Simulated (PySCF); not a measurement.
**Fluorine: the same states on changed settings**

These states were run before on sound settings. What differs here: a valence shell is frozen, unsound on purpose. What does it move?

Method: unrestricted determinants in a Gaussian basis, no spin-orbit coupling in the energies. Code: PySCF 2.14.0.

## (1) Starting point

```
Element                                   : fluorine (Z = 9)
Basis                                     : Sapporo-DZP-2012 (4s3p1d, 18 functions)
Hamiltonian                               : scalar relativity by spin-free X2C-1e
State 1                                   : F²⁺: [He] 2s2 2p3, high-spin 4S determinant
State 2                                   : F³⁺: [He] 2s2 2p2, high-spin 3P determinant
Methods                                   : MP2, CCSD(T)
Core shells frozen in the correlated runs : valence: [He] 2s2 (for F²⁺)
```

Outer shells as boxes (Hund's rule):

F2+ [He] 2s2 2p3
```
[He] core
2s [↑↓]
2p [↑ ][↑ ][↑ ]
```

F3+ [He] 2s2 2p2
```
[He] core
2s [↑↓]
2p [↑ ][↑ ][  ]
```

The sound run (Sapporo-DZP-2012, the spin-free X2C one-electron Hamiltonian (Gaussian nucleus), symmetry-adapted start, fine grid, valence correlation) gave:

```
species             method  energy (hartree)
    F²⁺                UHF         -97.65048
    F²⁺              B3LYP         -97.85513
    F²⁺               MN15         -97.78304
    F²⁺      MP2 (valence)         -97.72594
    F²⁺  CCSD(T) (valence)         -97.74170
    F³⁺                UHF         -95.36743
    F³⁺              B3LYP         -95.54382
    F³⁺               MN15         -95.47352
    F³⁺      MP2 (valence)         -95.42922
    F³⁺  CCSD(T) (valence)         -95.45387
```

The runs were made by one driver on top of PySCF. The scripts below sum up each run's settings (the driver also hands on starting orbitals that pick excited configurations, and frozen orbitals as a list rather than a count), and the logs come from the driver's own runs. The driver starts from symmetry-adapted Hartree-Fock orbitals, holds the occupation by maximum overlap and uses a logarithmic radial grid for functionals, so a plain start would take other cycles.

The driver's launch:

```console
> OMP_NUM_THREADS=1 python atomrun2.py TASK.json OUT
```

The integrals over 18 functions and the set-up took 0.01 s of CPU time.

## (2) Changed run, F²⁺: the ladder of methods

Level: MP2 (valence).

Input file input.py:

```python
from pyscf import gto, scf, dft, mp, cc
import basis_set_exchange as bse
mol = gto.M(atom="F 0 0 0", charge=2, spin=3, symmetry="D2h",
            basis=gto.basis.parse(bse.get_basis("Sapporo-DZP-2012", elements=["F"], fmt="nwchem", header=False)),
            nucmod="G")
mf = scf.UHF(mol).sfx2c1e()
mf.irrep_nelec = {'Ag': (2, 2), 'B1u': (1, 0), 'B2u': (1, 0), 'B3u': (1, 0)}
mf.kernel()
mp.UMP2(mf, frozen=2).kernel()
```

No log was kept for this step.

Time after the integrals: 0.01 s (1 thread of Neoverse-V2, shared host).

With 3 electrons correlated, the MP2 correlation energy is -0.01656 hartree (-0.01656 same spin, 0.00000 opposite spin); the SCS form gives -0.00552. Largest pairs of shells: 2p-2p -0.0166.

Level: CCSD(T) (valence).

input.py differs from the last one in:

```diff
@@ -8,2 +8,3 @@
 mf.kernel()
-mp.UMP2(mf, frozen=2).kernel()
+mycc = cc.CCSD(mf, frozen=2).run()
+mycc.ccsd_t()
```

Output:

```text
CC2 = 0
CCSD nocc = (np.int64(3), np.int64(0)), nmo = (16, 16)
frozen orbitals [[0, 1], [0, 1]]
max_cycle = 100
direct = 0
conv_tol = 1e-08
conv_tol_normt = 1e-06
diis_space = 8
diis_start_cycle = 0
Init t2, MP2 energy = -0.0165591882716021
Init E_corr(UCCSD) = -0.0165591882722134
cycle = 1  E_corr(UCCSD) = -0.01896758571486  dE = -0.00240839744  norm(t1,t2) = 0.00769391
cycle = 2  E_corr(UCCSD) = -0.0193355595760023  dE = -0.000367973861  norm(t1,t2) = 0.00141634
cycle = 3  E_corr(UCCSD) = -0.0194089770300016  dE = -7.3417454e-05  norm(t1,t2) = 0.0002863
cycle = 4  E_corr(UCCSD) = -0.0194068378074389  dE = 2.13922256e-06  norm(t1,t2) = 1.253e-05
cycle = 5  E_corr(UCCSD) = -0.0194068370074399  dE = 7.9999905e-10  norm(t1,t2) = 3.22156e-07
UCCSD converged
E(UCCSD) = -97.66988479073308  E_corr = -0.01940683700743986
UCCSD(T) correction = -2.83416298389212e-05
```

Time after the integrals: 0.03 s (1 thread of Neoverse-V2, shared host).

CCSD correlation -0.01941 hartree, triples -0.00003; total -97.669913. T1 = 0.002, largest double amplitude 0.023.

## (3) Changed run, F³⁺: the ladder of methods

Level: MP2 (valence).

Input file input.py:

```python
from pyscf import gto, scf, dft, mp, cc
import basis_set_exchange as bse
mol = gto.M(atom="F 0 0 0", charge=3, spin=2, symmetry="D2h",
            basis=gto.basis.parse(bse.get_basis("Sapporo-DZP-2012", elements=["F"], fmt="nwchem", header=False)),
            nucmod="G")
mf = scf.UHF(mol).sfx2c1e()
mf.irrep_nelec = {'Ag': (2, 2), 'B1u': (1, 0), 'B2u': (1, 0)}
mf.kernel()
mp.UMP2(mf, frozen=2).kernel()
```

The driver printed no log here.

Time after the integrals: 0.01 s (1 thread of Neoverse-V2, shared host).

With 2 electrons correlated, the MP2 correlation energy is -0.00470 hartree (-0.00470 same spin, 0.00000 opposite spin); the SCS form gives -0.00157. Largest pairs of shells: 2p-2p -0.0047.

Level: CCSD(T) (valence).

input.py differs from the last one in:

```diff
@@ -8,2 +8,3 @@
 mf.kernel()
-mp.UMP2(mf, frozen=2).kernel()
+mycc = cc.CCSD(mf, frozen=2).run()
+mycc.ccsd_t()
```

Output:

```text
CC2 = 0
CCSD nocc = (np.int64(2), np.int64(0)), nmo = (16, 16)
frozen orbitals [[0, 1], [0, 1]]
max_cycle = 100
direct = 0
conv_tol = 1e-08
conv_tol_normt = 1e-06
diis_space = 8
diis_start_cycle = 0
Init t2, MP2 energy = -0.00470473931746763
Init E_corr(UCCSD) = -0.00470473931882917
cycle = 1  E_corr(UCCSD) = -0.00544482444690753  dE = -0.000740085128  norm(t1,t2) = 0.00402012
cycle = 2  E_corr(UCCSD) = -0.00556582095817694  dE = -0.000120996511  norm(t1,t2) = 0.000703996
cycle = 3  E_corr(UCCSD) = -0.00559044287022711  dE = -2.46219121e-05  norm(t1,t2) = 0.000129645
cycle = 4  E_corr(UCCSD) = -0.0055901579342851  dE = 2.84935942e-07  norm(t1,t2) = 4.71109e-06
cycle = 5  E_corr(UCCSD) = -0.00559015558857337  dE = 2.34571173e-09  norm(t1,t2) = 1.40895e-07
UCCSD converged
E(UCCSD) = -95.37301774998392  E_corr = -0.005590155588573366
```

Time after the integrals: 0.03 s (1 thread of Neoverse-V2, shared host).

CCSD correlation -0.00559 hartree, triples 0.00000; total -95.373018. T1 = 0.001, largest double amplitude 0.023. With two correlated electrons the triples vanish and CCSD is exact in this space.

## (4) What moved

```
species             method  converged  energy less sound run (eV)
    F²⁺      MP2 (valence)        yes                     +1.6029
    F²⁺  CCSD(T) (valence)        yes                     +1.9533
    F³⁺      MP2 (valence)        yes                     +1.5534
    F³⁺  CCSD(T) (valence)        yes                     +2.2001
```

Ionisation energy of F²⁺:

```
 method  sound run (eV)  changed run (eV)  shift (eV)
    UHF          62.125            62.125      +0.000
    MP2          62.497            62.448      -0.050
SCS-MP2          62.304            62.232      -0.071
   CCSD          62.257            62.501      +0.244
CCSD(T)          62.255            62.502      +0.247
```

## (5) Outcome

| quantity | value |
| --- | --- |
| change | a valence shell is frozen |
| runs converged | 4 of 4 |
| largest shift of a converged total energy | 2.20 eV |
| largest shift of the ionisation energy | +0.247 eV (CCSD(T)) |

In words: The ionisation energy moves by up to 0.25 eV, at CCSD(T). Freezing a valence shell removes pair correlation that changes on ionisation. The setting is unsound on purpose, so these numbers are no properties of the atom.
